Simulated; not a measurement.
# C5H11NO (pivalamide): HF/6-31G(d) (spherical functions)

Aim: the energy change on altering one bond length of C5H11NO (pivalamide) at HF/6-31G* (spherical functions), from 2 runs. 

Program for the calculation: unnamed code.

41 further runs of the same task are left out: 41 set aside as unsound or not needed. Runs told in other sessions of the task aren't counted.

## 1. Starting point

The species is C5H11NO (18 atoms), meant as a singlet with charge 0. As SMILES, `CC(C)(C)C(N)=O`. The coordinates come from a PBE0-D4/def2-TZVP relaxation. This is one conformer, not always the lowest.

Some bond lengths: C1–C2 1.530 Å, C2–C3 1.522 Å, C2–C4 1.530 Å, C2–C5 1.535 Å, C5–N6 1.357 Å, C5–O7 1.213 Å, C1–H8 1.093 Å, C1–H9 1.092 Å, C1–H10 1.093 Å, C3–H11 1.090 Å, C3–H12 1.093 Å, C3–H13 1.091 Å, C4–H14 1.092 Å, C4–H15 1.093 Å, C4–H16 1.093 Å, N6–H17 1.002 Å. Some angles: C1–C2–C3 109.5°, C1–C2–C4 110.0°, C1–C2–C5 109.8°, C3–C2–C4 109.5°, C3–C2–C5 108.5°, C4–C2–C5 109.5°, C2–C5–N6 115.8°, C2–C5–O7 122.9°, N6–C5–O7 121.3°, C2–C1–H8 109.7°.

## 2. The energy at HF/6-31G(d) (spherical functions)

File input.yaml:

```yaml
crystal:
  periodic: [false, false, false]
  atoms:
    - {symbol: C, position_ang: [0.918060, 0.700260, 0.996660]}
    - {symbol: C, position_ang: [0.192170, -0.181260, -0.022070]}
    - {symbol: C, position_ang: [1.208200, -1.020090, -0.784020]}
    - {symbol: C, position_ang: [-0.797590, -1.102890, 0.694390]}
    - {symbol: C, position_ang: [-0.562240, 0.700160, -1.026400]}
    - {symbol: N, position_ang: [-1.501100, 1.525570, -0.497840]}
    - {symbol: O, position_ang: [-0.347760, 0.672000, -2.220030]}
    - {symbol: H, position_ang: [1.509780, 0.074700, 1.669990]}
    - {symbol: H, position_ang: [1.596660, 1.397820, 0.500400]}
    - {symbol: H, position_ang: [0.228230, 1.282520, 1.612750]}
    - {symbol: H, position_ang: [0.718610, -1.650840, -1.526710]}
    - {symbol: H, position_ang: [1.755670, -1.658930, -0.086270]}
    - {symbol: H, position_ang: [1.921760, -0.387790, -1.313600]}
    - {symbol: H, position_ang: [-1.354060, -1.713230, -0.020580]}
    - {symbol: H, position_ang: [-0.256340, -1.776160, 1.364200]}
    - {symbol: H, position_ang: [-1.520540, -0.549250, 1.298660]}
    - {symbol: H, position_ang: [-1.692860, 1.569210, 0.484550]}
    - {symbol: H, position_ang: [-2.016650, 2.118190, -1.124070]}
basis:
  gaussian:
    orbitals: 6-31G_st_-spherical.json
hamiltonian:
  xc: hf
accuracy: high
output:
  orbitals: {seedname: orbitals}
```

The basis set 6-31G* is read from a file made from the Basis Set Exchange's data (not shown).

The run is started by

```bash
$ dft run input.yaml --threads 1 --pin off --max-ram 3480MiB --events-out events.jsonl --progress --plain --runs-dir runs
```

Log:

```text
Warning: RAYON_NUM_THREADS=1 ignored (pool sized by the plan → 1); use --threads N
Functional definition: HF
  name "HF"
  exchange = exact_x
  correlation = 0
3081 factors; integrals over basis functions are off by at most 3.2e-9 eV
mean field evaluation 1: about -8840.3872 eV, gradient 4.6e1 eV
mean field evaluation 2: about -8840.5356 eV, gradient 4.7e1 eV
mean field evaluation 4: about -8845.6344 eV, gradient 6.1e0 eV
mean field evaluation 8: about -8845.7383 eV, gradient 4.0e-1 eV
mean field -8845.73971502 eV, -325.0749386694 hartree, gradient 6.0e-8 eV, S^2 0.000000; 0 other end points of the search recorded, 0 dependent functions left out
reference -8845.73971502 eV, -325.0749386694 hartree; 28, 28 occupied and 92, 92 virtual orbitals, 3081 factors
Total energy: -8845.73971502 eV, -325.0749386694 hartree
```

Wall time 8.7 s (1 thread of Arm Neoverse V1, shared host); peak memory 0.49 GiB.

## 3. The distorted shape, same level

File run.yaml:

```yaml
basis:
  gaussian:
    orbitals: 6-31G_st_-spherical.json
crystal:
  periodic: [false, false, false]
  atoms:
    - {symbol: C, position_ang: [1.021566, 0.612894, 0.904218]}
    - {symbol: C, position_ang: [0.295676, -0.268626, -0.114512]}
    - {symbol: C, position_ang: [1.311706, -1.107456, -0.876462]}
    - {symbol: C, position_ang: [-0.694084, -1.190256, 0.601948]}
    - {symbol: C, position_ang: [-0.458734, 0.612794, -1.118842]}
    - {symbol: "N", position_ang: [-1.397594, 1.438204, -0.590282]}
    - {symbol: O, position_ang: [-0.244254, 0.584634, -2.312472]}
    - {symbol: H, position_ang: [1.613286, -0.012666, 1.577548]}
    - {symbol: H, position_ang: [1.700166, 1.310454, 0.407958]}
    - {symbol: H, position_ang: [0.228230, 1.282520, 1.612750]}
    - {symbol: H, position_ang: [0.822116, -1.738206, -1.619152]}
    - {symbol: H, position_ang: [1.859176, -1.746296, -0.178712]}
    - {symbol: H, position_ang: [2.025266, -0.475156, -1.406042]}
    - {symbol: H, position_ang: [-1.250554, -1.800596, -0.113022]}
    - {symbol: H, position_ang: [-0.152834, -1.863526, 1.271758]}
    - {symbol: H, position_ang: [-1.417034, -0.636616, 1.206218]}
    - {symbol: H, position_ang: [-1.589354, 1.481844, 0.392108]}
    - {symbol: H, position_ang: [-1.913144, 2.030824, -1.216512]}
hamiltonian:
  xc: hf
accuracy: high
output: {orbitals: {seedname: orbitals}}
```

The basis set 6-31G* is read from a file made from the Basis Set Exchange's data (not shown).

The run is started by

```bash
$ dft run run.yaml --threads 1 --pin off --max-ram 3480MiB --events-out events.jsonl --progress --plain --runs-dir runs
```

Log:

```text
Warning: RAYON_NUM_THREADS=1 ignored (pool sized by the plan → 1); use --threads N
Functional definition: HF
  name "HF"
  exchange = exact_x
  correlation = 0
3081 factors; integrals over basis functions are off by at most 3.2e-9 eV
mean field evaluation 1: about -8839.9987 eV, gradient 4.6e1 eV
mean field evaluation 2: about -8840.1477 eV, gradient 4.6e1 eV
mean field evaluation 4: about -8845.2427 eV, gradient 6.1e0 eV
mean field evaluation 8: about -8845.3461 eV, gradient 4.0e-1 eV
mean field -8845.34755811 eV, -325.0605271686 hartree, gradient 5.7e-8 eV, S^2 0.000000; 0 other end points of the search recorded, 0 dependent functions left out
reference -8845.34755811 eV, -325.0605271686 hartree; 28, 28 occupied and 92, 92 virtual orbitals, 3081 factors
Total energy: -8845.34755811 eV, -325.0605271686 hartree
```

It took 8.7 s on 1 thread of Arm Neoverse V1, shared host; peak memory 0.49 GiB.

## 4. Outcome

Level: HF/6-31G* (spherical functions).

| quantity | value |
| --- | --- |
| first shape: total energy | -325.07494 Eh |
| first shape: HOMO energy | -10.97 eV |
| first shape: LUMO energy | 5.36 eV |
| first shape: HOMO–LUMO gap | 16.33 eV |
| distorted shape: total energy | -325.06053 Eh |
| distorted shape: HOMO energy | -10.95 eV |
| distorted shape: LUMO energy | 5.19 eV |
| distorted shape: HOMO–LUMO gap | 16.14 eV |
| energy change with the C1–H10 bond stretched from 1.093 to 1.257 Å | 0.392 eV |

What this shows: With the C1–H10 bond stretched from 1.093 to 1.257 Å the energy rises by 0.39 eV (37.8 kJ/mol). The first shape isn't relaxed at this level, so the change isn't measured from a minimum.
